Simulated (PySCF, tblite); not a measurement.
# C₂H₁₀Si₂: bond homolysis, part 2 of 3

tblite 0.8.0 and PySCF 2.14.0. Atoms count from 0. Earlier steps stand in the parts before.

### 10 Geometry optimisation with GFN2-xTB

This step treats C₂H₉Si₂ radical, labelled `[CH2][SiH2][SiH2]C` (the label fixes atoms and charge, not where charge and spin sit).

What the job is given:

```
{"job": {"kind": "relax", "xc": "GFN2-xTB", "basis": "xTB"}, "charge": 0, "multiplicity": 2}
C     -2.519900     0.225800     0.320500
Si    -0.972500    -0.605800    -0.300300
Si     0.979100     0.606800     0.274500
C      2.533300    -0.217300    -0.352900
H     -2.525700     0.340800     1.431900
H     -3.436500    -0.357400     0.042900
H     -0.850700    -1.978300     0.313300
H     -1.000100    -0.785000    -1.760800
H      1.021200     0.787600     1.758600
H      0.841200     1.981300    -0.325300
H      2.629400    -1.236000     0.109300
H      2.511800    -0.354300    -1.426800
H      3.414000     0.359600    -0.044700
```

Log:

```text
step      E/eV     max force
  0    -331.97490    2.292
  1    -332.12737    1.636
  2    -332.23789    1.113
  3    -332.30098    0.623
  4    -332.34626    0.535
  5    -332.36235    0.380
  6    -332.38069    0.417
  7    -332.39399    0.368
  8    -332.40579    0.349
  9    -332.41358    0.246
 10    -332.42086    0.268
 11    -332.42836    0.253
 12    -332.43643    0.247
 13    -332.44344    0.224
 14    -332.44841    0.151
 15    -332.45184    0.149
 16    -332.45444    0.179
 17    -332.45679    0.149
 18    -332.45907    0.178
 19    -332.46160    0.178
 20    -332.46424    0.171
 21    -332.46824    0.188
 22    -332.47238    0.162
 23    -332.47590    0.148
 24    -332.47859    0.130
 25    -332.48155    0.167
 26    -332.48474    0.143
 27    -332.48734    0.347
 28    -332.49093    0.174
 29    -332.49515    0.165
 30    -332.49887    0.219
 31    -332.50171    0.195
 32    -332.50567    0.174
 33    -332.50938    0.174
 34    -332.51261    0.189
 35    -332.51605    0.177
 36    -332.51773    0.163
 37    -332.51994    0.122
 38    -332.52123    0.115
 39    -332.52259    0.159
 40    -332.52451    0.144
 41    -332.52652    0.120
 42    -332.52812    0.095
 43    -332.52895    0.089
 44    -332.52951    0.060
 45    -332.52995    0.055
 46    -332.53072    0.070
 47    -332.53167    0.073
 48    -332.53282    0.076
 49    -332.53381    0.094
 50    -332.53494    0.091
 51    -332.53589    0.103
 52    -332.53676    0.086
 53    -332.53750    0.116
 54    -332.53822    0.078
 55    -332.53869    0.079
 56    -332.53909    0.045
 57    -332.53940    0.043
 58    -332.54015    0.055
 59    -332.54042    0.046
 60    -332.54062    0.029
 61    -332.54069    0.020
 62    -332.54076    0.023
 63    -332.54089    0.030
 64    -332.54098    0.026
 65    -332.54104    0.013
 66    -332.54106    0.011
 67    -332.54107    0.011
 68    -332.54109    0.010
 69    -332.54112    0.014
 70    -332.54115    0.014
 71    -332.54119    0.015
 72    -332.54122    0.013
 73    -332.54125    0.013
 74    -332.54128    0.014
 75    -332.54130    0.009
```

Relaxation path: (not every step is listed)

```
step  energy from step 0 (eV)  largest force (eV/Å)
   0                   0.0000                2.2924
   1                  -0.1525                1.6364
   2                  -0.2630                1.1131
   3                  -0.3261                0.6232
   4                  -0.3714                0.5346
   5                  -0.3875                0.3800
   6                  -0.4058                0.4172
   7                  -0.4191                0.3682
   8                  -0.4309                0.3494
  14                  -0.4735                0.1512
  20                  -0.4893                0.1711
  26                  -0.5098                0.1433
  32                  -0.5308                0.1744
  38                  -0.5463                0.1150
  44                  -0.5546                0.0604
  50                  -0.5600                0.0908
  56                  -0.5642                0.0449
  62                  -0.5659                0.0228
  68                  -0.5662                0.0102
  70                  -0.5663                0.0140
  71                  -0.5663                0.0151
  72                  -0.5663                0.0134
  73                  -0.5663                0.0130
  74                  -0.5664                0.0139
  75                  -0.5664                0.0095
```

Distances of close pairs at the start and the end, largest changes first:

```
  bond  before (Å)  after (Å)  change (Å)
 C0–H5       1.121      1.076      -0.045
C0–Si1       1.863      1.819      -0.044
 C0–H4       1.117      1.076      -0.041
Si1–H6       1.508      1.471      -0.037
C3–H10       1.123      1.087      -0.036
Si2–H9       1.506      1.470      -0.036
Si2–C3       1.868      1.901      +0.034
Si2–H8       1.496      1.470      -0.025
```

The end geometry stands in the next job.

### 11 Harmonic vibrations with GFN2-xTB

What the job is given:

```
{"job": {"kind": "ir", "xc": "GFN2-xTB", "basis": "xTB"}, "charge": 0, "multiplicity": 2}
C     -2.485727    -0.051463     0.432639
Si    -0.951858    -0.779108    -0.220511
Si     0.878641     0.613569     0.247190
C      2.495282    -0.192941    -0.345674
H     -2.788351    -0.172236     1.458234
H     -3.051423     0.686353    -0.109410
H     -0.700947    -2.095646     0.385519
H     -1.040451    -0.966672    -1.676769
H      1.018030     0.883713     1.685635
H      0.758248     1.921970    -0.412071
H      2.638656    -1.169981     0.107456
H      2.498469    -0.327557    -1.423710
H      3.356081     0.417956    -0.088349
```

Log:

```text
mode    cm-1     km/mol
  1      19.1      0.04
  2     106.3      2.94
  3     124.0      0.47
  4     154.8      0.34
  5     166.4      0.81
  6     355.6     51.29
  7     399.9      2.34
  8     423.8      5.86
  9     523.1    105.36
 10     546.8      5.85
 11     564.8      0.41
 12     612.7    272.03
 13     650.1    111.45
 14     738.6     59.72
 15     744.7     47.74
 16     788.3    303.30
 17     801.3     69.86
 18     823.7    302.38
 19     826.6     78.41
 20     894.8     43.59
 21    1368.8      4.82
 22    1405.6      1.63
 23    1489.8      0.37
 24    1490.6      0.79
 25    2163.7    162.25
 26    2173.1     89.20
 27    2192.8    779.72
 28    2199.6    268.98
 29    3031.4     35.49
 30    3033.2     33.22
 31    3036.6      6.78
 32    3090.0     13.49
 33    3125.5     32.54
ZPE 239.648  H(298)-E 265.216  G(298)-E 153.004 kJ/mol  S 376.36 J/(mol K)
```

The strongest bands and the atoms that carry them (share of the mass-weighted mode):

```
cm⁻¹  km/mol                        atoms
 523   105.4    H4 36 %, H5 36 %, C0 21 %
 613   272.0             H6 37 %, H7 37 %
 650   111.5             H8 36 %, H9 32 %
 788   303.3             H7 40 %, H6 39 %
 824   302.4  H12 39 %, H11 19 %, C3 15 %
2164   162.2             H7 45 %, H6 40 %
2193   779.7             H8 47 %, H9 37 %
2200   269.0             H9 51 %, H8 40 %
```

### 12 Relaxing the molecule at PBE0-D3(BJ)/def2-SVP

This step treats C2H9Si2 radical, labelled `[CH2][SiH2][SiH2]C` (the label fixes atoms and charge, not where charge and spin sit).

The job, as its differences from that of step 11:

```diff
@@ -1,2 +1,2 @@
-{"job": {"kind": "ir", "xc": "GFN2-xTB", "basis": "xTB"}, "charge": 0, "multiplicity": 2}
+{"job": {"xc": "PBE0", "basis": "def2-SVP", "d3": "d3bj", "grid": 1, "kind": "geom"}, "charge": 0, "multiplicity": 2}
 C     -2.485727    -0.051463     0.432639
```

Log:

```text
step   0  E = -659.97328369  max force = 0.013262
step   1  E = -659.97619765  max force = 0.005132
step   2  E = -659.97636308  max force = 0.001575
step   3  E = -659.97643147  max force = 0.000392
step   4  E = -659.97643911  max force = 0.000205
optimisation converged
```

It took 28 s on 1 thread of Arm Neoverse V1, shared host.

Along the way:

```
step  energy from step 0 (eV)  largest force component (eV/Å)
   0                   0.0000                          0.6820
   1                  -0.0793                          0.2639
   2                  -0.0838                          0.0810
   3                  -0.0857                          0.0202
   4                  -0.0859                          0.0105
```

Close pairs (by a distance rule), those that changed most:

```
  bond  before (Å)  after (Å)  change (Å)
Si2–H9       1.470      1.499      +0.029
Si2–H8       1.470      1.499      +0.028
Si1–H6       1.471      1.499      +0.028
Si1–H7       1.471      1.499      +0.028
C0–Si1       1.819      1.846      +0.027
 C0–H4       1.076      1.095      +0.019
 C0–H5       1.076      1.095      +0.019
Si2–C3       1.901      1.887      -0.015
```

The next job starts from the end point, and lists it.

```
                         at the end point                 value
rotational constants (GHz, main isotopes)  10.068, 1.939, 1.729
                        dipole moment (D)                  0.31
                                     ⟨S²⟩                 0.755
```

### 13 Single point (C2H9Si2 radical, [CH2][SiH2][SiH2]C): M06-2X/def2-TZVP

Geometry: PBE0-D3(BJ)/def2-SVP.

What the job is given:

```
{"job": {"kind": "sp", "xc": "M06-2X", "basis": "def2-TZVP", "grid": 3}, "charge": 0, "multiplicity": 2}
C     -2.481134     0.058587     0.498086
Si    -0.966236    -0.745892    -0.185357
Si     0.943208     0.572223     0.232028
C      2.515239    -0.249510    -0.410924
H     -2.802002    -0.085988     1.535027
H     -3.067434     0.786352    -0.072636
H     -0.752625    -2.088234     0.447238
H     -1.091668    -0.938172    -1.666715
H      1.044283     0.803119     1.709264
H      0.753246     1.908874    -0.418551
H      2.659988    -1.233573     0.059998
H      2.462575    -0.394766    -1.500496
H      3.396769     0.371183    -0.188659
```

Log:

```text
coarse grid: 45432 points
cycle   1  E = -660.4752333247  dE = -1.023e-01  |g| = 2.052e-01  |ddm| = 1.700e+00
cycle   2  E = -660.4915211219  dE = -1.629e-02  |g| = 1.603e-01  |ddm| = 2.697e-01
cycle   3  E = -660.5050880285  dE = -1.357e-02  |g| = 2.884e-02  |ddm| = 1.271e-01
cycle   4  E = -660.5061963905  dE = -1.108e-03  |g| = 8.282e-03  |ddm| = 4.516e-02
cycle   5  E = -660.5063322005  dE = -1.358e-04  |g| = 3.308e-03  |ddm| = 1.749e-02
cycle   6  E = -660.5063556231  dE = -2.342e-05  |g| = 9.655e-04  |ddm| = 8.941e-03
cycle   7  E = -660.5063573172  dE = -1.694e-06  |g| = 4.318e-04  |ddm| = 2.245e-03
final grid: 154872 points
cycle   8  E = -660.5063052065  dE = -9.448e-06  |g| = 1.384e-03  |ddm| = 7.948e-03
cycle   9  E = -660.5063055254  dE = -3.189e-07  |g| = 1.017e-03  |ddm| = 1.469e-03
cycle  10  E = -660.5063059963  dE = -4.709e-07  |g| = 1.977e-04  |ddm| = 7.240e-04
cycle  11  E = -660.5063060225  dE = -2.617e-08  |g| = 5.764e-05  |ddm| = 1.822e-04
cycle  12  E = -660.5063060269  dE = -4.442e-09  |g| = 1.568e-05  |ddm| = 1.142e-04
converged SCF energy = -660.5063060269
```

It took 30 s on 1 thread of Arm Neoverse V1, shared host; peak memory 0.86 GiB.

### 14 Geometry optimisation with GFN2-xTB

This step treats CH7Si2 radical, labelled `C[SiH2][SiH2]` (the label fixes atoms and charge, not where charge and spin sit).

What the job is given:

```
{"job": {"kind": "relax", "xc": "GFN2-xTB", "basis": "xTB"}, "charge": 0, "multiplicity": 2}
Si    -0.945500    -0.620500    -0.282600
Si     0.950900     0.623100     0.248300
C      2.553300    -0.239500    -0.329100
H     -0.853600    -1.969500     0.303700
H     -1.014800    -0.797800    -1.754500
H      1.001100     0.792800     1.751000
H      0.851000     1.989800    -0.341600
H      2.647800    -1.223000     0.121200
H      2.529300    -0.354400    -1.427900
H      3.415800     0.354600    -0.056000
```

Log:

```text
step      E/eV     max force
  0    -247.29954    0.873
  1    -247.33327    0.685
  2    -247.36750    0.448
  3    -247.37389    0.271
  4    -247.38077    0.172
  5    -247.38429    0.238
  6    -247.39080    0.221
  7    -247.39638    0.242
  8    -247.40025    0.172
  9    -247.40182    0.105
 10    -247.40274    0.102
 11    -247.40360    0.095
 12    -247.40459    0.113
 13    -247.40535    0.098
 14    -247.40586    0.068
 15    -247.40636    0.086
 16    -247.40715    0.110
 17    -247.40828    0.140
 18    -247.40941    0.115
 19    -247.41019    0.081
 20    -247.41085    0.083
 21    -247.41180    0.105
 22    -247.41333    0.157
 23    -247.41538    0.172
 24    -247.41718    0.126
 25    -247.41808    0.077
 26    -247.41856    0.061
 27    -247.41916    0.088
 28    -247.41982    0.093
 29    -247.42031    0.057
 30    -247.42057    0.038
 31    -247.42068    0.022
 32    -247.42074    0.017
 33    -247.42076    0.011
 34    -247.42077    0.011
 35    -247.42078    0.009
```

Step by step: (not every step is listed)

```
step  energy from step 0 (eV)  largest force (eV/Å)
   0                   0.0000                0.8735
   1                  -0.0337                0.6853
   2                  -0.0680                0.4477
   3                  -0.0743                0.2708
   4                  -0.0812                0.1716
   5                  -0.0847                0.2382
   6                  -0.0913                0.2215
   7                  -0.0968                0.2421
   8                  -0.1007                0.1722
  10                  -0.1032                0.1022
  12                  -0.1051                0.1129
  14                  -0.1063                0.0679
  16                  -0.1076                0.1096
  18                  -0.1099                0.1151
  20                  -0.1113                0.0829
  22                  -0.1138                0.1575
  24                  -0.1176                0.1262
  26                  -0.1190                0.0613
  28                  -0.1203                0.0930
  30                  -0.1210                0.0381
  31                  -0.1211                0.0222
  32                  -0.1212                0.0172
  33                  -0.1212                0.0109
  34                  -0.1212                0.0112
  35                  -0.1212                0.0095
```

Distances of close pairs at the start and the end, largest changes first:

```
   bond  before (Å)  after (Å)  change (Å)
Si0–Si1       2.329      2.276      -0.053
 Si1–H5       1.513      1.472      -0.041
 Si0–H4       1.484      1.464      -0.021
 Si1–H6       1.492      1.472      -0.020
  C2–H8       1.105      1.087      -0.018
 Si0–H3       1.474      1.464      -0.010
  C2–H9       1.082      1.087      +0.005
  C2–H7       1.086      1.087      +0.001
```

The next job starts from the end point, and lists it.

### 15 Infrared spectrum with GFN2-xTB

What the job is given:

```
{"job": {"kind": "ir", "xc": "GFN2-xTB", "basis": "xTB"}, "charge": 0, "multiplicity": 2}
Si    -0.876177    -0.665071    -0.320861
Si     0.961361     0.558538     0.232469
C      2.634867    -0.182154    -0.309919
H     -1.133136    -1.963941     0.303114
H     -1.286842    -0.809309    -1.718234
H      1.025652     0.739005     1.691828
H      0.871383     1.898075    -0.371474
H      2.788575    -1.163543     0.132025
H      2.676300    -0.300907    -1.389773
H      3.473224     0.444692    -0.016591
```

Log:

```text
mode    cm-1     km/mol
  1     -35.9      0.04
  2     124.6      0.22
  3     135.0      4.15
  4     342.3      8.97
  5     347.7     50.64
  6     435.0      1.23
  7     504.6      1.24
  8     589.2      1.08
  9     668.5    260.20
 10     726.9    127.20
 11     793.3    306.22
 12     810.3    406.32
 13     834.4     54.33
 14     836.2     35.57
 15    1372.6      3.70
 16    1494.5      0.78
 17    1499.2      0.70
 18    2160.6    346.55
 19    2170.6    165.48
 20    2229.8    184.60
 21    2236.8    615.14
 22    3021.9     35.63
 23    3025.1     44.31
 24    3030.2      9.92
ZPE 176.001  H(298)-E 196.843  G(298)-E 95.897 kJ/mol  S 338.57 J/(mol K)
```

The strongest bands and the atoms that carry them (share of the mass-weighted mode):

```
cm⁻¹  km/mol                      atoms
 668   260.2  H6 37 %, H5 37 %, H9 12 %
 727   127.2          C2 46 %, Si1 36 %
 793   306.2           H6 42 %, H5 42 %
 810   406.3  H4 23 %, H9 23 %, H3 23 %
2161   346.6           H6 58 %, H5 37 %
2171   165.5           H5 59 %, H6 38 %
2230   184.6           H3 56 %, H4 40 %
2237   615.1           H4 55 %, H3 39 %
```

### 16 Optimising the geometry at PBE0-D3(BJ)/def2-SVP

This step treats CH₇Si₂ radical, labelled `C[SiH2][SiH2]` (the label fixes atoms and charge, not where charge and spin sit).

The job, as its differences from that of step 15:

```diff
@@ -1,2 +1,2 @@
-{"job": {"kind": "ir", "xc": "GFN2-xTB", "basis": "xTB"}, "charge": 0, "multiplicity": 2}
+{"job": {"xc": "PBE0", "basis": "def2-SVP", "d3": "d3bj", "grid": 1, "kind": "geom"}, "charge": 0, "multiplicity": 2}
 Si    -0.876177    -0.665071    -0.320861
```

Log:

```text
step   0  E = -620.74613903  max force = 0.024195
step   1  E = -620.75011331  max force = 0.002156
step   2  E = -620.75023270  max force = 0.001044
step   3  E = -620.75024171  max force = 0.000261
optimisation converged
```

Run time: 12 s. Hardware: 1 thread of Arm Neoverse V1, shared host.

Along the way:

```
step  energy from step 0 (eV)  largest force component (eV/Å)
   0                   0.0000                          1.2442
   1                  -0.1081                          0.1109
   2                  -0.1114                          0.0537
   3                  -0.1116                          0.0134
```

Distances of close pairs at the start and the end, largest changes first:

```
   bond  before (Å)  after (Å)  change (Å)
Si0–Si1       2.276      2.334      +0.058
 Si0–H4       1.464      1.498      +0.034
 Si0–H3       1.464      1.498      +0.034
 Si1–H5       1.472      1.497      +0.025
 Si1–H6       1.472      1.497      +0.025
 Si1–C2       1.909      1.887      -0.022
  C2–H9       1.087      1.101      +0.014
  C2–H8       1.087      1.100      +0.013
```

The end geometry stands in the next job.

```
                         at the end point                 value
  point group (found at 0.08 Å tolerance)                    Cs
rotational constants (GHz, main isotopes)  14.025, 3.233, 2.852
                        dipole moment (D)                  0.99
                                     ⟨S²⟩                 0.754
```

### 17 Single point (CH7Si2 radical): M06-2X/def2-TZVP

Geometry: PBE0-D3(BJ)/def2-SVP.

What the job is given:

```
{"job": {"kind": "sp", "xc": "M06-2X", "basis": "def2-TZVP", "grid": 3}, "charge": 0, "multiplicity": 2}
Si    -0.928313    -0.595248    -0.249440
Si     1.017008     0.596202     0.244450
C      2.595132    -0.244087    -0.359350
H     -1.029095    -1.935206     0.412710
H     -1.215709    -0.742266    -1.712266
H      1.068055     0.776279     1.729894
H      0.886484     1.950430    -0.380680
H      2.705283    -1.239409     0.096486
H      2.578954    -0.364543    -1.452866
H      3.475421     0.360142    -0.089801
```

Log:

```text
coarse grid: 35312 points
cycle   1  E = -621.1892089321  dE = -1.493e-01  |g| = 1.825e-01  |ddm| = 1.499e+00
cycle   2  E = -621.2002326869  dE = -1.102e-02  |g| = 1.381e-01  |ddm| = 2.697e-01
cycle   3  E = -621.2099764730  dE = -9.744e-03  |g| = 2.795e-02  |ddm| = 1.067e-01
cycle   4  E = -621.2106295846  dE = -6.531e-04  |g| = 7.765e-03  |ddm| = 4.282e-02
cycle   5  E = -621.2106945476  dE = -6.496e-05  |g| = 2.443e-03  |ddm| = 1.295e-02
cycle   6  E = -621.2107086040  dE = -1.406e-05  |g| = 8.373e-04  |ddm| = 7.211e-03
cycle   7  E = -621.2107102280  dE = -1.624e-06  |g| = 3.356e-04  |ddm| = 2.221e-03
final grid: 121136 points
cycle   8  E = -621.2103710383  dE = -7.133e-06  |g| = 1.232e-03  |ddm| = 5.866e-03
cycle   9  E = -621.2103713731  dE = -3.348e-07  |g| = 7.671e-04  |ddm| = 1.326e-03
cycle  10  E = -621.2103716116  dE = -2.385e-07  |g| = 1.921e-04  |ddm| = 5.347e-04
cycle  11  E = -621.2103716363  dE = -2.468e-08  |g| = 5.437e-05  |ddm| = 1.824e-04
cycle  12  E = -621.2103716412  dE = -4.987e-09  |g| = 1.372e-05  |ddm| = 1.307e-04
converged SCF energy = -621.2103716412
```

It took 16 s on 1 thread of Arm Neoverse V1, shared host; peak memory 0.76 GiB.

(Part 2 of 3 ends here.)
